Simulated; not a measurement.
A first try at vertical energies of changing the electron count of C₂H₈SeSi, SMILES C[SiH2][Se]C, using the program through its Python package.

`ip_c2h8sesi.py`:
```python
# -*- coding: utf-8 -*-
"""Vertical ionisation energy of C2H8SeSi."""

import logging
import sys

import dft as az
from ase import Atoms

logging.basicConfig(stream=sys.stdout, format="%(levelname)s %(message)s")
logger = logging.getLogger("run")
logger.setLevel(logging.INFO)


def energy_of(molecule, charge=0, unpaired=0):
    calc = molecule.calculation().basis(gaussian="cc-pDZ").functional("R2SCAN0")
    if charge:
        calc = calc.charge(charge)
    if unpaired:
        calc = calc.spin("collinear", total=unpaired)
    report = calc.run(threads=1, backend="cpu").report
    if report["published_state_doubts"]:
        print("  doubts:", report["published_state_doubts"])
    return report["free_energy_ev"]


def main():
    atoms = Atoms(["C", "Si", "Se", "C", "H", "H", "H", "H", "H", "H", "H", "H"], positions=[
        (-0.7752, 1.5122, -0.0112),
        (-0.3688, 0.1942, 1.1701),
        (1.6738, -0.6197, 0.6461),
        (1.1237, -1.4971, -0.9476),
        (-0.8848, 1.1388, -1.0686),
        (-1.8073, 1.9984, 0.2626),
        (-0.0254, 2.3556, 0.0147),
        (-1.3216, -0.8659, 1.0891),
        (-0.3395, 0.7611, 2.5776),
        (0.6654, -0.7546, -1.6386),
        (0.2333, -2.2227, -0.6585),
        (1.9033, -2.0554, -1.4016),
    ])
    c2h8sesi = az.Crystal.molecule_from_ase(atoms)

    # delta-SCF style differences, no relaxation
    parent = energy_of(c2h8sesi, 0, 0)
    cation = energy_of(c2h8sesi, 1, 1)
    logger.info(f"E(N)   = {parent:.5f} eV")
    logger.info(f"E(N-1) = {cation:.5f} eV  (1 unpaired)")
    logger.info(f"vertical ionisation energy {cation - parent:.3f} eV")


if __name__ == "__main__":
    main()
```

```console
$ python ip_c2h8sesi.py
Traceback (most recent call last):
  File "ip_c2h8sesi.py", line 53, in <module>
    main()
    ~~~~^^
  File "ip_c2h8sesi.py", line 45, in main
    parent = energy_of(c2h8sesi, 0, 0)
  File "ip_c2h8sesi.py", line 21, in energy_of
    report = calc.run(threads=1, backend="cpu").report
             ~~~~~~~~^^^^^^^^^^^^^^^^^^^^^^^^^^
  ...
dft.GaussianBasisError: pseudopotentials/gaussian/cc-pdz.bse can't be read: No such file or directory (os error 2)
$ echo $?
1
```
(Library frames cut from the traceback.)

Find the fault and give the corrected script.

The fault: the library has no basis set of that name. The change:

```diff
--- before
+++ after
@@ -15,3 +15,3 @@
 def energy_of(molecule, charge=0, unpaired=0):
-    calc = molecule.calculation().basis(gaussian="cc-pDZ").functional("R2SCAN0")
+    calc = molecule.calculation().basis(gaussian="cc-pVDZ").functional("R2SCAN0")
     if charge:
```

After the fix:

Running `python ip_c2h8sesi.py` prints:
```text
INFO E(N)   = -75428.52886 eV
INFO E(N-1) = -75420.12052 eV  (1 unpaired)
INFO vertical ionisation energy 8.408 eV
```

Total energies depend on the basis set; only differences at equal settings carry meaning. The geometry is a force-field or estimated start, not a minimum of this method, and the basis set is short of its limit. All parts are taken at fixed geometry, without zero-point energy. At an unrelaxed start these energies can be a whole eV from those at the minimum, and a small affinity can change sign. It ran for 27 s on 1 thread of Arm Neoverse V2, with other jobs on the host, peak memory 0.5 GiB.
